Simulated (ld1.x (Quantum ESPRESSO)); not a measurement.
# A PAW potential for Re, from input to tests, part 2 of 2

Aim: build the potential from the settings below, then test how well it stands in for the atom: other configurations, scattering, ghost states and the plane-wave cutoff that it needs.

ld1.x (Quantum ESPRESSO) 7.5; PBE, scalar-relativistic. Step numbers count through all parts.

## Step 3: Testing the new file in other configurations

File Re.test.in:

```
 &input
   title='Re', zed=75., rel=1, dft='PBE', iswitch=2,
   config='[Xe] 4f14 5d5 6s2 6p0'
 /
 &test
   file_pseudo='Re.UPF', nconf=8,
   configts(1)='4f14 5s2 5p6 5d5 6s2 6p0',
   configts(2)='4f14 5s2 5p6 5d5 6s1 6p0',
   configts(3)='4f14 5s2 5p6 5d5 6s0 6p0',
   configts(4)='4f14 5s2 5p6 5d4 6s0 6p0',
   configts(5)='4f13 5s2 5p6 5d5 6s2 6p0',
   configts(6)='4f13 5s2 5p6 5d6 6s2 6p0',
   configts(7)='4f14 5s2 5p6 5d6 6s1 6p0',
   configts(8)='4f14 5s2 5p6 5d5 6s0 6p2'
 /
```

Run with:

```console
$ ld1.x < Re.test.in > Re.test.out
```

Re.test.out, the pseudopotential blocks:

```text
     ---------------------- Testing the pseudopotential ----------------------

     Re
     scalar relativistic calculation

     atomic number is 75.00   valence charge is 29.00
     dft =SLA  PW   PBX  PBC   lsd =0 sic =0 latt =0  beta=0.20 tr2=1.0E-14
     mesh =1275 r(mesh) = 100.23444 xmin = -7.00 dx = 0.01250

     n l     nl             e AE (Ry)        e PS (Ry)    De AE-PS (Ry)
     4 3     4F   1(14.00)       -3.10962       -3.11003        0.00041
     1 0     5S   1( 2.00)       -6.26583       -6.26609        0.00027
     2 1     5P   1( 6.00)       -3.45518       -3.45524        0.00005
     3 2     5D   1( 5.00)       -0.39444       -0.39442       -0.00001
     2 0     6S   1( 2.00)       -0.43681       -0.43688        0.00007
     3 1     6P   1( 0.00)       -0.09693       -0.09685       -0.00007

     eps = 8.2E-15  iter = 14

     Etot =  -33384.463864 Ry,  -16692.231932 Ha, -454218.770407 eV
     Etotps = -1393.674997 Ry,    -696.837498 Ha,  -18961.914318 eV

     Ekin =    1388.713298 Ry,     694.356649 Ha,   18894.406972 eV
     Encl =   -2881.360644 Ry,   -1440.680322 Ha,  -39202.908695 eV
     Ehrt =     759.722613 Ry,     379.861306 Ha,   10336.552728 eV
     Ecxc =    -660.750264 Ry,    -330.375132 Ha,   -8989.965322 eV
     (Ecc =    -126.631945 Ry,     -63.315972 Ha,   -1722.915379 eV)

     ---------------------- End of pseudopotential test ----------------------

     ---------------------- Testing the pseudopotential ----------------------

     Re
     [...]
     n l     nl             e AE (Ry)        e PS (Ry)    De AE-PS (Ry)
     4 3     4F   1(14.00)       -3.68004       -3.67591       -0.00413
     1 0     5S   1( 2.00)       -6.83714       -6.83353       -0.00361
     2 1     5P   1( 6.00)       -4.02850       -4.02826       -0.00024
     3 2     5D   1( 5.00)       -0.95120       -0.95161        0.00041
     2 0     6S   1( 1.00)       -0.93218       -0.93011       -0.00208
     3 1     6P   1( 0.00)       -0.51217       -0.51316        0.00099

     eps = 6.1E-15  iter = 18

     Etot =  -33383.784153 Ry,  -16691.892077 Ha, -454209.522475 eV
     Etotps = -1392.996865 Ry,    -696.498433 Ha,  -18952.687873 eV
     dEtot_ae =       0.679710 Ry
     dEtot_ps =       0.678131 Ry,   Delta E=       0.001579 Ry

     [...]
     ---------------------- End of pseudopotential test ----------------------

     ---------------------- Testing the pseudopotential ----------------------

     Re
     [...]
     n l     nl             e AE (Ry)        e PS (Ry)    De AE-PS (Ry)
     4 3     4F   1(14.00)       -4.33074       -4.31807       -0.01266  !
     1 0     5S   1( 2.00)       -7.48724       -7.47543       -0.01181  !
     2 1     5P   1( 6.00)       -4.67867       -4.67530       -0.00337
     3 2     5D   1( 5.00)       -1.57405       -1.57292       -0.00113
     2 0     6S   1( 0.00)       -1.47497       -1.46764       -0.00733  !
     3 1     6P   1( 0.00)       -0.98431       -0.98634        0.00203

     eps = 4.1E-15  iter = 31

     Etot =  -33382.584513 Ry,  -16691.292256 Ha, -454193.200530 eV
     Etotps = -1391.802593 Ry,    -695.901296 Ha,  -18936.438966 eV
     dEtot_ae =       1.879351 Ry
     dEtot_ps =       1.872404 Ry,   Delta E=       0.006947 Ry

     [...]
     ---------------------- End of pseudopotential test ----------------------

     ---------------------- Testing the pseudopotential ----------------------

     Re
     [...]
     n l     nl             e AE (Ry)        e PS (Ry)    De AE-PS (Ry)
     4 3     4F   1(14.00)       -5.31167       -5.30216       -0.00952  !
     1 0     5S   1( 2.00)       -8.45446       -8.44211       -0.01235  !
     2 1     5P   1( 6.00)       -5.62551       -5.62238       -0.00312
     3 2     5D   1( 4.00)       -2.42984       -2.42869       -0.00115
     2 0     6S   1( 0.00)       -2.16150       -2.15053       -0.01097  !
     3 1     6P   1( 0.00)       -1.57807       -1.57968        0.00161

     eps = 1.0E-15  iter = 19

     Etot =  -33380.590613 Ry,  -16690.295306 Ha, -454166.072145 eV
     Etotps = -1389.809723 Ry,    -694.904862 Ha,  -18909.324592 eV
     dEtot_ae =       3.873251 Ry
     dEtot_ps =       3.865274 Ry,   Delta E=       0.007977 Ry

     [...]
     ---------------------- End of pseudopotential test ----------------------

     ---------------------- Testing the pseudopotential ----------------------

     Re
     [...]
     n l     nl             e AE (Ry)        e PS (Ry)    De AE-PS (Ry)
     4 3     4F   1(13.00)       -4.62645       -4.67554        0.04909  !
     1 0     5S   1( 2.00)       -7.36679       -7.36954        0.00275
     2 1     5P   1( 6.00)       -4.46378       -4.47080        0.00702  !
     3 2     5D   1( 5.00)       -1.19693       -1.20617        0.00924  !
     2 0     6S   1( 2.00)       -1.02779       -1.02264       -0.00516  !
     3 1     6P   1( 0.00)       -0.56407       -0.56650        0.00243

     eps = 2.9E-15  iter = 26

     Etot =  -33380.612297 Ry,  -16690.306148 Ha, -454166.367166 eV
     Etotps = -1389.800358 Ry,    -694.900179 Ha,  -18909.197174 eV
     dEtot_ae =       3.851567 Ry
     dEtot_ps =       3.874639 Ry,   Delta E=      -0.023071 Ry

     [...]
     ---------------------- End of pseudopotential test ----------------------

     ---------------------- Testing the pseudopotential ----------------------

     Re
     [...]
     n l     nl             e AE (Ry)        e PS (Ry)    De AE-PS (Ry)
     4 3     4F   1(13.00)       -3.80855       -3.84585        0.03730  !
     1 0     5S   1( 2.00)       -6.55801       -6.55526       -0.00275
     2 1     5P   1( 6.00)       -3.66839       -3.67256        0.00417
     3 2     5D   1( 6.00)       -0.46932       -0.47593        0.00661  !
     2 0     6S   1( 2.00)       -0.44253       -0.43759       -0.00494
     3 1     6P   1( 0.00)       -0.09352       -0.09562        0.00210

     eps = 9.1E-15  iter = 17

     Etot =  -33381.434895 Ry,  -16690.717447 Ha, -454177.559186 eV
     Etotps = -1390.631499 Ry,    -695.315749 Ha,  -18920.505416 eV
     dEtot_ae =       3.028969 Ry
     dEtot_ps =       3.043498 Ry,   Delta E=      -0.014529 Ry

     [...]
     ---------------------- End of pseudopotential test ----------------------

     ---------------------- Testing the pseudopotential ----------------------

     Re
     [...]
     n l     nl             e AE (Ry)        e PS (Ry)    De AE-PS (Ry)
     4 3     4F   1(14.00)       -2.94704       -2.93974       -0.00730  !
     1 0     5S   1( 2.00)       -6.10730       -6.10219       -0.00512  !
     2 1     5P   1( 6.00)       -3.30754       -3.30675       -0.00079
     3 2     5D   1( 6.00)       -0.29430       -0.29473        0.00043
     2 0     6S   1( 1.00)       -0.38937       -0.38766       -0.00170
     3 1     6P   1( 0.00)       -0.07827       -0.07899        0.00072

     eps = 5.6E-15  iter = 18

     Etot =  -33384.394530 Ry,  -16692.197265 Ha, -454217.827071 eV
     Etotps = -1393.607831 Ry,    -696.803916 Ha,  -18961.000483 eV
     dEtot_ae =       0.069334 Ry
     dEtot_ps =       0.067166 Ry,   Delta E=       0.002168 Ry

     [...]
     ---------------------- End of pseudopotential test ----------------------

     ---------------------- Testing the pseudopotential ----------------------

     Re
     [...]
     n l     nl             e AE (Ry)        e PS (Ry)    De AE-PS (Ry)
     4 3     4F   1(14.00)       -3.34481       -3.32768       -0.01713  !
     1 0     5S   1( 2.00)       -6.50226       -6.48594       -0.01632  !
     2 1     5P   1( 6.00)       -3.69218       -3.68632       -0.00586  !
     3 2     5D   1( 5.00)       -0.60560       -0.60262       -0.00299
     2 0     6S   1( 0.00)       -0.58784       -0.57939       -0.00845  !
     3 1     6P   1( 2.00)       -0.20409       -0.20464        0.00055

     eps = 1.9E-16  iter = 19

     Etot =  -33383.738093 Ry,  -16691.869046 Ha, -454208.895785 eV
     Etotps = -1392.960087 Ry,    -696.480043 Ha,  -18952.187475 eV
     dEtot_ae =       0.725771 Ry
     dEtot_ps =       0.714910 Ry,   Delta E=       0.010862 Ry

     [...]
     ---------------------- End of pseudopotential test ----------------------
```

Energies count from the reference configuration 4f14 5s2 5p6 5d5 6s2 6p0; the error is all-electron less pseudo.

| valence configuration | charge | ΔE all-electron (eV) | error AE − PS (meV) |
| --- | --- | --- | --- |
| 4f14 5s2 5p6 5d5 6s1 6p0 | +1 | 9.248 | +21 |
| 4f14 5s2 5p6 5d5 6s0 6p0 | +2 | 25.570 | +95 |
| 4f14 5s2 5p6 5d4 6s0 6p0 | +3 | 52.698 | +109 |
| 4f13 5s2 5p6 5d5 6s2 6p0 | +1 | 52.403 | -314 |
| 4f13 5s2 5p6 5d6 6s2 6p0 | 0 | 41.211 | -198 |
| 4f14 5s2 5p6 5d6 6s1 6p0 | 0 | 0.943 | +29 |
| 4f14 5s2 5p6 5d5 6s0 6p2 | 0 | 9.875 | +148 |

## Step 4: Scattering by logarithmic derivatives

Taken from the files of the generation run. The phase is arctan(r·u′/u) with u = r·R, unwrapped, with energies in Ry. A pole is an energy at which the radial function vanishes at the test radius. The pseudo phase is shifted by a multiple of π to meet the all-electron one at the reference energy. Levels narrower than the energy grid can be missing from the poles. Left out: s, p, where the overlap operator is not positive , so their phases aren't trusted. The last column is the largest difference on the grid between −1 and +1 Ry.

```tsv
channel	radius (bohr)	reference (Ry)	poles AE	poles PS	window around the reference with phases within 0.05 rad (Ry)	largest difference near zero (rad)
d	1.99	-0.39	1.48	1.48, 4.74	below 4.5	0.000
f	1.99	-3.11	-3.08	-3.08	the whole range	0.001
```

Phases (rad) along the scan:

```csv
E (Ry),f AE,f PS,d AE,d PS
-8.00,1.405,1.405,1.384,1.384
-7.52,1.400,1.400,1.378,1.377
-7.04,1.395,1.395,1.370,1.370
-6.56,1.390,1.390,1.361,1.361
-6.08,1.384,1.384,1.352,1.352
-5.60,1.377,1.377,1.340,1.340
-5.12,1.369,1.369,1.327,1.327
-4.64,1.360,1.360,1.311,1.311
-4.16,1.348,1.348,1.291,1.291
-3.68,1.328,1.328,1.266,1.266
-3.20,1.168,1.167,1.232,1.232
-2.72,-1.786,-1.787,1.185,1.185
-2.24,-1.816,-1.816,1.113,1.112
-1.76,-1.838,-1.838,0.987,0.986
-1.28,-1.861,-1.861,0.721,0.721
-0.80,-1.888,-1.888,0.056,0.055
-0.32,-1.922,-1.922,-0.836,-0.836
0.16,-1.966,-1.966,-1.246,-1.246
0.64,-2.026,-2.027,-1.423,-1.423
1.12,-2.116,-2.118,-1.521,-1.521
1.60,-2.260,-2.264,-1.585,-1.585
2.08,-2.515,-2.524,-1.635,-1.635
2.56,-2.985,-3.005,-1.676,-1.676
3.04,-3.615,-3.639,-1.715,-1.716
3.52,-4.069,-4.086,-1.755,-1.756
4.00,-4.315,-4.326,-1.799,-1.804
4.48,-4.456,-4.464,-1.853,-1.884
4.96,-4.545,-4.553,-1.922,-5.007
```

## Step 5: Cutoff and ghost test in a Bessel basis

A separate test, outside the generator: the pseudo-atom's Hamiltonian at the reference potential is diagonalised in spherical Bessel functions j_l(qr) that vanish at 20 bohr, with q² up to the cutoff.

No cutoffs are read. The overlap operator is not positive in s, p (lowest eigenvalue -0.413), so the test is not defined there. The ghost test is not conclusive.

## Step 6: Results

This closing draws on all 2 parts.

| quantity | value |
| --- | --- |
| cutoffs | not determined |
| bound ghosts | not determined |
| largest test error (AE − PS) | -314 meV, for 4f13 5s2 5p6 5d5 6s2 6p0 |
| largest phase difference near zero energy, channels read | 0.001 rad |
| lowest eigenvalue of the overlap (Bessel basis) | -0.413 (p) |
| density cutoff estimated by the generator | 1626 Ry |

In words: The overlap operator is not positive definite in s, p, so a plane-wave run would break down once the basis is large enough. By total energies transferability is poor: the largest error is 314 meV on 52.4 eV, for 4f13 5s2 5p6 5d5 6s2 6p0. That test lies far up in energy; among those under 40 eV, nearer to bonding, the largest error is 148 meV. No cutoffs are read. Ghosts could not be judged. Near zero energy the phases of the channels with partial waves that could be evaluated agree within 0.001 rad. These are tests on the free atom; a crystal test is still owed.

Timing: the run behind this needed 2.4 s of wall time on one thread of Arm Neoverse V2. The machine was shared with other jobs, which can slow a run.
